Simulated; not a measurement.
# K: candidate structures, part 2 of 4

Which of 2 starting structures gives the lowest energy for K? Each is relaxed alike.

DFT PBE, scalar-relativistic, plane waves, PAW. Earlier steps stand in the parts before.

### Step 3. Coarse relaxation (candidate A)

Contents of input.yaml:

```yaml
crystal:
  lattice:
    - [2.671473541, -8.4744628945, 0.0]
    - [2.671473541, 8.4744628945, 0.0]
    - [0.0, 0.0, 7.0701233291]
  atoms:
    - { symbol: K, position: [0.098, 0.902, 0.91] }
    - { symbol: K, position: [0.598, 0.402, 0.59] }
    - { symbol: K, position: [0.902, 0.098, 0.09] }
    - { symbol: K, position: [0.402, 0.598, 0.41] }
basis:
  ecutwfc: 420
kpoints:
  mp_grid: { grid: [4, 4, 4] }
hamiltonian:
  xc: pbe
scf:
  occupations: { method: gaussian, width: 0.1 }
  lower_state_search: "off"
output:
  forces: true
  stress: true
  eigenvalues: true
relax:
  adjacent_minimum: "off"
  f_tol: 0.04
  max_steps: 70
  cell: { stress_tol: 0.4 }
```

Output:

```text
Warning: RAYON_NUM_THREADS=1 ignored (pool sized by the plan → 1); use --threads N
Engine: dft, x86_64-unknown-linux-gnu
Pseudopotentials: kind: paw
Pseudopotential: K, paw, valence charge 9, recommended cutoff 420 eV (normal), K.paw
Functional definition: PBE
  parameter kappa = 0.804
  parameter beta = 0.06672455060314922
  exchange = pbe_x(kappa = kappa, mu = beta*pi^2/3)
  correlation = pbe_c(beta = beta)
Crystal: 4 atoms, lattice volume = 320.125 Å³
Basis set: ecut = 420 eV, 6235 PW (Γ), exchange–correlation on 120×120×96 points (8 copies of the dense FFT grid, shifted against one another)
Bands: 22, of which v1, the nominal top of the filled ones, is band 18 counted from 1 (17 counted from 0)
Symmetry: 8 space group operations
Space group: Cmce (ITA 64), of the structure as read, at distance tolerance 6.8e-5 Å
k-points: 21 of 64
Non-local potential: K, projectors of the file, l = 0: 3, l = 1: 2, l = 2: 2
PAW form: soft (Blöchl's): semilocal exchange-correlation on the pseudo side does not see the compensation charge
PAW one-centre angular grid: K, 110 points (default); XC on 64 Gauss nodes
Initial density: superposition of atomic densities (neutral atoms: chi_scale 0, normalization atom), corrected by the library's trained network
Initial wavefunctions: pseudopotential atomic-orbital guess
Functional: x = pbe(κ = 0.804, μ = 0.2195149727645171), c = pbe(β = 0.06672455060314922)
SCF iter   1: F=—  HF=-6149.708110 eV  |F-HF|=—  |Δ(HF+E_count)|=         —  Δρ=1.17e-3  dr2=3.19e-2  ethr=1.77e-3  ⟨swp⟩=6.9  Hψ=2386  notcnv=0
preconditioner: auto → Kerker (q_TF=auto, 1.895 Å⁻¹)  [metal: Δε(μ)=0.013 eV  Ē_g=1.775 eV  σ=0.100 eV  W_gap=0.07  n_scr=40 (ndim 8)  ℏωp=4.2 eV  f_vac=0.000  D(μ)=5.60/eV (n_scr^D=32)]
SCF iter   2: F=—  HF=-6149.707320 eV  |F-HF|=—  |Δ(HF+E_count)|=   7.90e-4  Δρ=8.11e-4  dr2=1.77e-2  ethr=8.85e-5  ⟨swp⟩=1.2  Hψ=635  notcnv=0
SCF iter   3: F=—  HF=-6149.705660 eV  |F-HF|=—  |Δ(HF+E_count)|=   1.66e-3  Δρ=3.35e-4  dr2=2.80e-3  ethr=4.92e-5  ⟨swp⟩=1.7  Hψ=493  notcnv=0
SCF iter   4: F=—  HF=-6149.705366 eV  |F-HF|=—  |Δ(HF+E_count)|=   2.93e-4  Δρ=1.04e-4  dr2=8.62e-5  ethr=7.77e-6  ⟨swp⟩=2.0  Hψ=510  notcnv=0
SCF iter   5: F=—  HF=-6149.705485 eV  |F-HF|=—  |Δ(HF+E_count)|=   1.19e-4  Δρ=3.34e-5  dr2=9.77e-6  ethr=2.39e-7  ⟨swp⟩=3.0  Hψ=778  notcnv=0
SCF iter   6: F=—  HF=-6149.705491 eV  |F-HF|=—  |Δ(HF+E_count)|=   6.06e-6  Δρ=1.25e-5  dr2=1.47e-6  ethr=2.71e-8  ⟨swp⟩=2.0  Hψ=511  notcnv=0
SCF iter   7: F=—  HF=-6149.705492 eV  |F-HF|=—  |Δ(HF+E_count)|=   6.86e-7  Δρ=4.30e-6  dr2=1.80e-7  ethr=4.09e-9  ⟨swp⟩=2.0  Hψ=526  notcnv=0
SCF iter   8: F=-6149.705492 eV  HF=-6149.705492 eV  |F-HF|=6.68e-9  |Δ(HF+E_count)|=   2.04e-8  Δρ=1.50e-6  dr2=1.32e-8  ethr=2.78e-10  ⟨swp⟩=7.5  Hψ=2043  notcnv=0
SCF 1 converged in 8 iterations: F = -6149.705492 eV  dr2 = 1.32e-8
relax step   1: F+E_penalty+E_count = -6149.70549198 eV  Δ(F+E_penalty+E_count) = +0.000e0 eV  max|allowed force component| = 5.444e-1 eV/Å  Δτ_max = 0.0000 Å  P = +0.772 GPa  Ω = 320.125 Å³  (8 SCF iters, dr2 threshold 1.00e-7 eV, accepted)
Crystal: 4 atoms, lattice volume = 309.956 Å³
Basis set: ecut = 420 eV, 6057 PW (Γ), exchange–correlation on 120×120×96 points (8 copies of the dense FFT grid, shifted against one another)
Initial density: handed on by an earlier stage of this run
Initial wavefunctions: those handed on with the density
iter 1 solved again at ethr=3.92e-5 eV; its pass at ethr=3.10e-3 eV (dr2=1.41e-2 eV) is discarded
SCF iter   1: F=—  HF=-6150.140673 eV  |F-HF|=—  |Δ(HF+E_count)|=         —  Δρ=9.14e-4  dr2=1.45e-2  ethr=3.92e-5  ⟨swp⟩=1.6  Hψ=2839  notcnv=0
preconditioner: auto → Kerker (q_TF=auto, 1.906 Å⁻¹)  [metal: Δε(μ)=0.022 eV  Ē_g=1.795 eV  σ=0.100 eV  W_gap=0.12  n_scr=40 (ndim 8)  ℏωp=4.2 eV  f_vac=0.000  D(μ)=5.66/eV (n_scr^D=32)]
SCF iter   2: F=—  HF=-6150.139615 eV  |F-HF|=—  |Δ(HF+E_count)|=   1.06e-3  Δρ=5.71e-4  dr2=8.76e-3  ethr=3.92e-5  ⟨swp⟩=1.0  Hψ=462  notcnv=0
SCF iter   3: F=—  HF=-6150.138259 eV  |F-HF|=—  |Δ(HF+E_count)|=   1.36e-3  Δρ=1.57e-4  dr2=7.15e-4  ethr=2.43e-5  ⟨swp⟩=1.7  Hψ=494  notcnv=0
SCF iter   4: F=—  HF=-6150.138149 eV  |F-HF|=—  |Δ(HF+E_count)|=   1.10e-4  Δρ=6.22e-5  dr2=2.15e-5  ethr=1.99e-6  ⟨swp⟩=1.9  Hψ=502  notcnv=0
SCF iter   5: F=—  HF=-6150.138242 eV  |F-HF|=—  |Δ(HF+E_count)|=   9.33e-5  Δρ=1.84e-5  dr2=3.25e-6  ethr=5.96e-8  ⟨swp⟩=2.0  Hψ=515  notcnv=0
SCF iter   6: F=—  HF=-6150.138244 eV  |F-HF|=—  |Δ(HF+E_count)|=   1.43e-6  Δρ=7.48e-6  dr2=4.45e-7  ethr=9.02e-9  ⟨swp⟩=2.0  Hψ=513  notcnv=0
SCF iter   7: F=-6150.138244 eV  HF=-6150.138244 eV  |F-HF|=5.85e-9  |Δ(HF+E_count)|=   1.34e-7  Δρ=2.26e-6  dr2=3.65e-8  ethr=1.11e-9  ⟨swp⟩=6.8  Hψ=1891  notcnv=0
SCF 2 converged in 7 iterations: F = -6150.138244 eV  dr2 = 3.65e-8
relax step   2: F+E_penalty+E_count = -6150.13824376 eV  Δ(F+E_penalty+E_count) = -4.328e-1 eV  max|allowed force component| = 4.790e-1 eV/Å  Δτ_max = 0.1932 Å  P = +0.508 GPa  Ω = 309.956 Å³  energy of the carried Pulay correction = +4.111e-5 eV  (7 SCF iters, dr2 threshold 4.00e-7 eV, accepted)
Crystal: 4 atoms, lattice volume = 309.892 Å³
Basis set: ecut = 420 eV, 6065 PW (Γ), exchange–correlation on 120×120×96 points (8 copies of the dense FFT grid, shifted against one another)
iter 1 solved again at ethr=3.51e-5 eV; its pass at ethr=3.10e-3 eV (dr2=1.26e-2 eV) is discarded
SCF iter   1: F=—  HF=-6150.523788 eV  |F-HF|=—  |Δ(HF+E_count)|=         —  Δρ=8.49e-4  dr2=1.30e-2  ethr=3.51e-5  ⟨swp⟩=3.0  Hψ=2774  notcnv=0
preconditioner: auto → Kerker (q_TF=auto, 1.906 Å⁻¹)  [metal: Δε(μ)=0.047 eV  Ē_g=1.802 eV  σ=0.100 eV  W_gap=0.26  n_scr=40 (ndim 8)  ℏωp=4.2 eV  f_vac=0.000  D(μ)=5.49/eV (n_scr^D=30)]
SCF iter   2: F=—  HF=-6150.522677 eV  |F-HF|=—  |Δ(HF+E_count)|=   1.11e-3  Δρ=5.29e-4  dr2=7.37e-3  ethr=3.51e-5  ⟨swp⟩=1.0  Hψ=462  notcnv=0
SCF iter   3: F=—  HF=-6150.521397 eV  |F-HF|=—  |Δ(HF+E_count)|=   1.28e-3  Δρ=1.94e-4  dr2=7.23e-4  ethr=2.05e-5  ⟨swp⟩=1.7  Hψ=493  notcnv=0
SCF iter   4: F=—  HF=-6150.521232 eV  |F-HF|=—  |Δ(HF+E_count)|=   1.65e-4  Δρ=6.46e-5  dr2=1.76e-5  ethr=2.01e-6  ⟨swp⟩=1.8  Hψ=507  notcnv=0
SCF iter   5: F=—  HF=-6150.521300 eV  |F-HF|=—  |Δ(HF+E_count)|=   6.78e-5  Δρ=3.65e-5  dr2=5.80e-6  ethr=4.89e-8  ⟨swp⟩=2.0  Hψ=767  notcnv=0
SCF iter   6: F=—  HF=-6150.521301 eV  |F-HF|=—  |Δ(HF+E_count)|=   7.92e-7  Δρ=9.99e-6  dr2=1.25e-6  ethr=1.61e-8  ⟨swp⟩=2.9  Hψ=766  notcnv=0
SCF iter   7: F=-6150.521301 eV  HF=-6150.521301 eV  |F-HF|=1.32e-8  |Δ(HF+E_count)|=   1.79e-7  Δρ=5.54e-6  dr2=1.17e-7  ethr=1.11e-9  ⟨swp⟩=6.6  Hψ=2127  notcnv=0
SCF 3 converged in 7 iterations: F = -6150.521301 eV  dr2 = 1.17e-7
relax step   3: F+E_penalty+E_count = -6150.52130071 eV  Δ(F+E_penalty+E_count) = -3.831e-1 eV  max|allowed force component| = 3.372e-1 eV/Å  Δτ_max = 0.1948 Å  P = +0.221 GPa  Ω = 309.892 Å³  energy of the carried Pulay correction = +4.137e-5 eV  (7 SCF iters, dr2 threshold 4.00e-7 eV, accepted)
Crystal: 4 atoms, lattice volume = 293.665 Å³
Basis set: ecut = 420 eV, 5765 PW (Γ), exchange–correlation on 120×120×96 points (8 copies of the dense FFT grid, shifted against one another)
iter 1 solved again at ethr=4.19e-5 eV; its pass at ethr=3.10e-3 eV (dr2=1.51e-2 eV) is discarded
SCF iter   1: F=—  HF=-6150.781386 eV  |F-HF|=—  |Δ(HF+E_count)|=         —  Δρ=7.50e-4  dr2=1.53e-2  ethr=4.19e-5  ⟨swp⟩=2.0  Hψ=3114  notcnv=0
preconditioner: auto → Kerker (q_TF=auto, 1.923 Å⁻¹)  [metal: Δε(μ)=0.055 eV  Ē_g=1.847 eV  σ=0.100 eV  W_gap=0.30  n_scr=40 (ndim 8)  ℏωp=4.3 eV  f_vac=0.000  D(μ)=5.08/eV (n_scr^D=26)]
SCF iter   2: F=—  HF=-6150.780314 eV  |F-HF|=—  |Δ(HF+E_count)|=   1.07e-3  Δρ=5.10e-4  dr2=8.87e-3  ethr=4.19e-5  ⟨swp⟩=1.0  Hψ=462  notcnv=0
SCF iter   3: F=—  HF=-6150.778934 eV  |F-HF|=—  |Δ(HF+E_count)|=   1.38e-3  Δρ=1.98e-4  dr2=9.20e-4  ethr=2.46e-5  ⟨swp⟩=1.7  Hψ=489  notcnv=0
SCF iter   4: F=—  HF=-6150.778743 eV  |F-HF|=—  |Δ(HF+E_count)|=   1.91e-4  Δρ=4.43e-5  dr2=7.90e-6  ethr=2.56e-6  ⟨swp⟩=1.8  Hψ=494  notcnv=0
SCF iter   5: F=—  HF=-6150.778796 eV  |F-HF|=—  |Δ(HF+E_count)|=   5.38e-5  Δρ=2.72e-5  dr2=3.40e-6  ethr=2.20e-8  ⟨swp⟩=2.0  Hψ=800  notcnv=0
SCF iter   6: F=—  HF=-6150.778797 eV  |F-HF|=—  |Δ(HF+E_count)|=   2.23e-7  Δρ=6.02e-6  dr2=4.01e-7  ethr=9.43e-9  ⟨swp⟩=2.5  Hψ=745  notcnv=0
SCF iter   7: F=-6150.778797 eV  HF=-6150.778797 eV  |F-HF|=4.08e-9  |Δ(HF+E_count)|=   3.02e-8  Δρ=3.30e-6  dr2=3.64e-8  ethr=1.11e-9  ⟨swp⟩=6.1  Hψ=1786  notcnv=0
SCF 4 converged in 7 iterations: F = -6150.778797 eV  dr2 = 3.64e-8
relax step   4: F+E_penalty+E_count = -6150.77879663 eV  Δ(F+E_penalty+E_count) = -2.575e-1 eV  max|allowed force component| = 2.091e-1 eV/Å  Δτ_max = 0.2000 Å  P = +0.205 GPa  Ω = 293.665 Å³  energy of the carried Pulay correction = +1.098e-4 eV  (7 SCF iters, dr2 threshold 4.00e-7 eV, accepted)
Crystal: 4 atoms, lattice volume = 291.996 Å³
Basis set: ecut = 420 eV, 5705 PW (Γ), exchange–correlation on 120×120×96 points (8 copies of the dense FFT grid, shifted against one another)
iter 1 solved again at ethr=6.43e-5 eV; its pass at ethr=3.10e-3 eV (dr2=2.31e-2 eV) is discarded
SCF iter   1: F=—  HF=-6150.938837 eV  |F-HF|=—  |Δ(HF+E_count)|=         —  Δρ=8.39e-4  dr2=2.34e-2  ethr=6.43e-5  ⟨swp⟩=2.0  Hψ=3011  notcnv=0
preconditioner: auto → Kerker (q_TF=auto, 1.925 Å⁻¹)  [metal: Δε(μ)=0.059 eV  Ē_g=1.840 eV  σ=0.100 eV  W_gap=0.32  n_scr=44 (ndim 8)  ℏωp=4.3 eV  f_vac=0.000  D(μ)=4.79/eV (n_scr^D=26)]
SCF iter   2: F=—  HF=-6150.937186 eV  |F-HF|=—  |Δ(HF+E_count)|=   1.65e-3  Δρ=6.19e-4  dr2=1.34e-2  ethr=6.43e-5  ⟨swp⟩=1.0  Hψ=462  notcnv=0
SCF iter   3: F=—  HF=-6150.935152 eV  |F-HF|=—  |Δ(HF+E_count)|=   2.03e-3  Δρ=2.36e-4  dr2=1.87e-3  ethr=3.73e-5  ⟨swp⟩=1.4  Hψ=479  notcnv=0
SCF iter   4: F=—  HF=-6150.934788 eV  |F-HF|=—  |Δ(HF+E_count)|=   3.64e-4  Δρ=4.06e-5  dr2=1.02e-5  ethr=5.20e-6  ⟨swp⟩=1.7  Hψ=491  notcnv=0
SCF iter   5: F=—  HF=-6150.934861 eV  |F-HF|=—  |Δ(HF+E_count)|=   7.27e-5  Δρ=1.79e-5  dr2=3.42e-6  ethr=2.85e-8  ⟨swp⟩=2.5  Hψ=782  notcnv=0
SCF iter   6: F=-6150.934861 eV  HF=-6150.934861 eV  |F-HF|=7.54e-9  |Δ(HF+E_count)|=   2.02e-7  Δρ=6.68e-6  dr2=2.48e-7  ethr=1.11e-9  ⟨swp⟩=4.4  Hψ=2047  notcnv=0
SCF 5 converged in 6 iterations: F = -6150.934861 eV  dr2 = 2.48e-7
relax step   5: F+E_penalty+E_count = -6150.93486069 eV  Δ(F+E_penalty+E_count) = -1.561e-1 eV  max|allowed force component| = 6.503e-2 eV/Å  Δτ_max = 0.2000 Å  P = +0.139 GPa  Ω = 291.996 Å³  energy of the carried Pulay correction = +1.171e-4 eV  (6 SCF iters, dr2 threshold 4.00e-7 eV, accepted)
Crystal: 4 atoms, lattice volume = 300.289 Å³
Basis set: ecut = 420 eV, 5859 PW (Γ), exchange–correlation on 120×120×96 points (8 copies of the dense FFT grid, shifted against one another)
iter 1 solved again at ethr=2.06e-5 eV; its pass at ethr=3.10e-3 eV (dr2=7.43e-3 eV) is discarded
SCF iter   1: F=—  HF=-6150.975908 eV  |F-HF|=—  |Δ(HF+E_count)|=         —  Δρ=4.75e-4  dr2=7.34e-3  ethr=2.06e-5  ⟨swp⟩=2.2  Hψ=3034  notcnv=0
preconditioner: auto → Resta (q_TF=auto, 1.916 Å⁻¹)  ε∞=6.6  [insulator: Δε(μ)=0.137 eV  Ē_g=1.818 eV  σ=0.100 eV  W_gap=0.62  n_scr=44 (ndim 8)  ℏωp=4.3 eV  f_vac=0.000  D(μ)=3.39/eV (n_scr^D=12)  ε∞_Penn≈6.6]
SCF iter   2: F=—  HF=-6150.975036 eV  |F-HF|=—  |Δ(HF+E_count)|=   8.72e-4  Δρ=2.93e-4  dr2=2.27e-3  ethr=2.04e-5  ⟨swp⟩=1.1  Hψ=464  notcnv=0
SCF iter   3: F=—  HF=-6150.974687 eV  |F-HF|=—  |Δ(HF+E_count)|=   3.49e-4  Δρ=1.01e-4  dr2=8.02e-5  ethr=6.30e-6  ⟨swp⟩=1.8  Hψ=493  notcnv=0
SCF iter   4: F=—  HF=-6150.974738 eV  |F-HF|=—  |Δ(HF+E_count)|=   5.12e-5  Δρ=4.14e-5  dr2=1.21e-5  ethr=2.23e-7  ⟨swp⟩=2.4  Hψ=764  notcnv=0
SCF iter   5: F=—  HF=-6150.974740 eV  |F-HF|=—  |Δ(HF+E_count)|=   1.88e-6  Δρ=1.26e-5  dr2=1.42e-6  ethr=3.35e-8  ⟨swp⟩=2.9  Hψ=767  notcnv=0
SCF iter   6: F=-6150.974740 eV  HF=-6150.974740 eV  |F-HF|=2.13e-8  |Δ(HF+E_count)|=   7.22e-8  Δρ=3.05e-6  dr2=9.50e-8  ethr=1.11e-9  ⟨swp⟩=6.0  Hψ=1962  notcnv=0
SCF 6 converged in 6 iterations: F = -6150.974740 eV  dr2 = 9.50e-8
relax step   6: F+E_penalty+E_count = -6150.97473954 eV  Δ(F+E_penalty+E_count) = -3.988e-2 eV  max|allowed force component| = 1.679e-2 eV/Å  Δτ_max = 0.1016 Å  P = +0.044 GPa  Ω = 300.289 Å³  energy of the carried Pulay correction = +8.145e-5 eV  (6 SCF iters, dr2 threshold 4.00e-7 eV, accepted)
Basis set: ecut = 420 eV, 5859 PW (Γ), exchange–correlation on 120×120×108 points (8 copies of the dense FFT grid, shifted against one another)
Initial wavefunctions: pseudopotential atomic-orbital guess (no wavefunctions were taken with the density)
iter 1 solved again at ethr=3.12e-8 eV; its pass at ethr=3.10e-3 eV (dr2=1.12e-5 eV) is discarded
SCF iter   1: F=—  HF=-6150.974550 eV  |F-HF|=—  |Δ(HF+E_count)|=         —  Δρ=1.76e-5  dr2=1.99e-7  ethr=3.12e-8  ⟨swp⟩=4.4  Hψ=3826  notcnv=0
preconditioner: auto → Resta (q_TF=auto, 1.916 Å⁻¹)  ε∞=6.6  [insulator: Δε(μ)=0.131 eV  Ē_g=1.818 eV  σ=0.100 eV  W_gap=0.59  n_scr=44 (ndim 8)  ℏωp=4.3 eV  f_vac=0.000  D(μ)=3.34/eV (n_scr^D=12)  ε∞_Penn≈6.6]
SCF iter   2: F=—  HF=-6150.974724 eV  |F-HF|=—  |Δ(HF+E_count)|=   1.74e-4  Δρ=8.98e-6  dr2=6.62e-8  ethr=5.51e-10  ⟨swp⟩=2.0  Hψ=575  notcnv=0
SCF iter   3: F=—  HF=-6150.974725 eV  |F-HF|=—  |Δ(HF+E_count)|=   4.63e-7  Δρ=6.50e-7  dr2=3.94e-9  ethr=1.84e-10  ⟨swp⟩=2.9  Hψ=862  notcnv=0
SCF iter   4: F=-6150.974725 eV  HF=-6150.974725 eV  |F-HF|=1.14e-10  |Δ(HF+E_count)|=   1.54e-9  Δρ=3.05e-7  dr2=3.34e-10  ethr=7.11e-12  ⟨swp⟩=4.9  Hψ=1459  notcnv=0
SCF 7 converged in 4 iterations: F = -6150.974725 eV  dr2 = 3.34e-10
relax step   7: F+E_penalty+E_count = -6150.97472474 eV  Δ(F+E_penalty+E_count) = +1.480e-5 eV  max|allowed force component| = 1.679e-2 eV/Å  Δτ_max = 0.0000 Å  P = +0.044 GPa  Ω = 300.289 Å³  stress off target by 1.51e-1 GPa  SCF on the basis re-selected at this cell (its energy is not comparable with the rows above)  (4 SCF iters)
basis re-selected at this cell: Δ(F+E_penalty+E_count) = +1.480e-5 eV, ΔP = -0.000 GPa vs the last step (what re-selecting the basis moved, of the pressure what is left beyond the Pulay correction that the steps carried, after the strain that the cell walked since its last selection, with what the two solves' SCF thresholds leave and, on support functions, any second-order correction that the steps lacked; it is no measure of the basis error at this ecutwfc). The dense FFT grid was sized anew with the basis: this SCF ran on 60×60×54 points, the steps before it on 60×60×48, so part of this shift can come from that change (see relax.cell in the input reference). This SCF's stress stands 1.51e-1 GPa from its target on what of the cell is left free (relax.cell.stress_tol is 4.00e-1 GPa) and its largest allowed force component is 1.68e-2 eV/Å (relax.f_tol is 4.00e-2 eV/Å): within both
SCF converged after 4 iterations
Free energy (F): -6150.974725 eV
Harris-Foulkes:  -6150.974725 eV  (|F-HF|=1.14e-10)
Internal energy: -6150.958014 eV  (E = F + TS)
E sigma→0 (E₀):  -6150.966369 eV
Entropy (-TS):   -0.016711 eV (-4.178 meV/atom)
Fermi energy:    1.695145 eV
--- Per-component energies (eV) ---
  E_band       = -575.976918
  E_kinetic    = 1008.829571
  E_local      = -3062.748113  (includes V_loc(G=0)·N_el)
  E_nonlocal   = 51.775422
  E_hartree    = 1096.952825
  E_xc         = -535.018746
  E_vxc        = -652.141880  (∫ρ·V_xc dr)
  E_paw        = -3127.400678  (= ΣΔE_a)
  E_vpaw       = -115.597399  (= ΣTr[D̂ρ^β])
  E_aug_tail   = -0.000013  (compensation charges beyond the density's cutoff)
  E_ewald      = -1583.348282
  E_smearing   = -0.016711  (= −TS)
  E_closure    = 0.000000  (closes the sum)
  Σ components = -6150.974725   (vs F -6150.974725, Δ=0.00e0)
--- Forces (eV/Å), atoms counted from 1 ---
  atom   1  K      0.00000000    -0.00018584    -0.01679015
  atom   2  K      0.00000000    -0.00018584     0.01679015
  atom   3  K     -0.00000000     0.00018584     0.01679015
  atom   4  K     -0.00000000     0.00018584    -0.01679015
  max |Σ_I F_I| component: 8.67e-19 eV/Å
--- Stress (GPa, compression-positive) ---
       -0.040273      -0.000000       0.000000
       -0.000000       0.021551      -0.000000
        0.000000      -0.000000       0.151097
  P = ⅓ Tr σ = 0.0441 GPa (0.441 kbar)
--- Band table (eV; the first three rows and the last of 21) ---
  k-point 0: bands = ["-30.5028", "-30.4983", "-30.4978", "-30.4937", "-14.0366", "-14.0240", "-14.0203", "-14.0080", "-13.9835", "-13.9747", "-13.9585", "-13.9506", "-13.9500", "-13.9484", "-13.9448", "-13.9434", "-0.4448", "1.8933", "2.0938", "2.1400", "2.3510", "3.2150"]
  k-point 1: bands = ["-30.5022", "-30.4989", "-30.4972", "-30.4943", "-14.0342", "-14.0230", "-14.0132", "-13.9989", "-13.9799", "-13.9712", "-13.9621", "-13.9609", "-13.9544", "-13.9541", "-13.9474", "-13.9441", "-0.2540", "1.1606", "2.0969", "2.1914", "2.9095", "3.3921"]
  k-point 2: bands = ["-30.5006", "-30.5006", "-30.4958", "-30.4958", "-14.0286", "-14.0286", "-13.9877", "-13.9877", "-13.9763", "-13.9763", "-13.9711", "-13.9711", "-13.9625", "-13.9625", "-13.9458", "-13.9458", "0.2997", "0.2997", "2.4789", "2.4789", "2.6642", "2.6642"]
  k-point 20: bands = ["-30.4984", "-30.4984", "-30.4979", "-30.4979", "-13.9938", "-13.9938", "-13.9860", "-13.9860", "-13.9814", "-13.9814", "-13.9775", "-13.9775", "-13.9757", "-13.9757", "-13.9579", "-13.9579", "0.8424", "0.8424", "1.0094", "1.0094", "4.1432", "4.1432"]
--- Relaxed structure (6 steps of the walk, 6 accepted, 1 SCFs on fresh bases) ---
  F+E_penalty+E_count = -6150.97472474 eV   max|allowed force component| = 1.679e-2 eV/Å   (the final SCF, on the basis selected at the relaxed cell)
  cell:  # Å, volume = 300.2887 Å³
    - [2.5028688401412666, -7.980583052098288, 1.471715188648036e-32]
    - [2.5028688401412666, 7.980583052098288, -1.4867582304750063e-32]
    - [-1.990541422845689e-34, -1.2341060548296948e-32, 7.516856152176013]
  atoms:
    - { symbol: K, position: [0.1330882718997663, 0.8669117281002339, 1.0025564196792944] }
    - { symbol: K, position: [0.6330882718997664, 0.3669117281002338, 0.49744358032070557] }
    - { symbol: K, position: [0.8669117281002339, 0.1330882718997663, -0.0025564196792943502] }
    - { symbol: K, position: [0.3669117281002338, 0.6330882718997664, 0.5025564196792945] }
```

Run time: 29 s. Hardware: 1 thread of an x86-64 CPU, shared host; peak memory 0.56 GiB.

The steps of the relaxation:

```csv
step,E - E(step 1) (eV/cell),largest force component (eV/Å),pressure (GPa),volume (Å³)
1,0.0000,0.5444,0.77,320.13
2,-0.4328,0.4790,0.51,309.96
3,-0.8158,0.3372,0.22,309.89
4,-1.0733,0.2091,0.20,293.67
5,-1.2294,0.0650,0.14,292.00
6,-1.2692,0.0168,0.04,300.29
7,-1.2692,0.0168,0.04,300.29
```

Step 1 is the start. Step 7 repeats the geometry before it on a plane-wave basis chosen anew for that cell, so its energy need not be comparable with the rows above.

Lengths and angles in the start's conventional setting:

|  | before | after | change |
| --- | --- | --- | --- |
| a (Å) | 5.343 | 5.006 | -6.3 % |
| b (Å) | 16.949 | 15.961 | -5.8 % |
| c (Å) | 7.070 | 7.517 | +6.3 % |
| volume (Å³/atom) | 80.03 | 75.07 | -6.2 % |
| shortest distance (Å) | 3.501 | 4.249 | +21.4 % |
| space group (0.01 Å) | Cmce | Cmce | same |

The run keeps the 8 symmetry operations of the start, so it could not have lowered the symmetry.

[end of part 2 of 4]
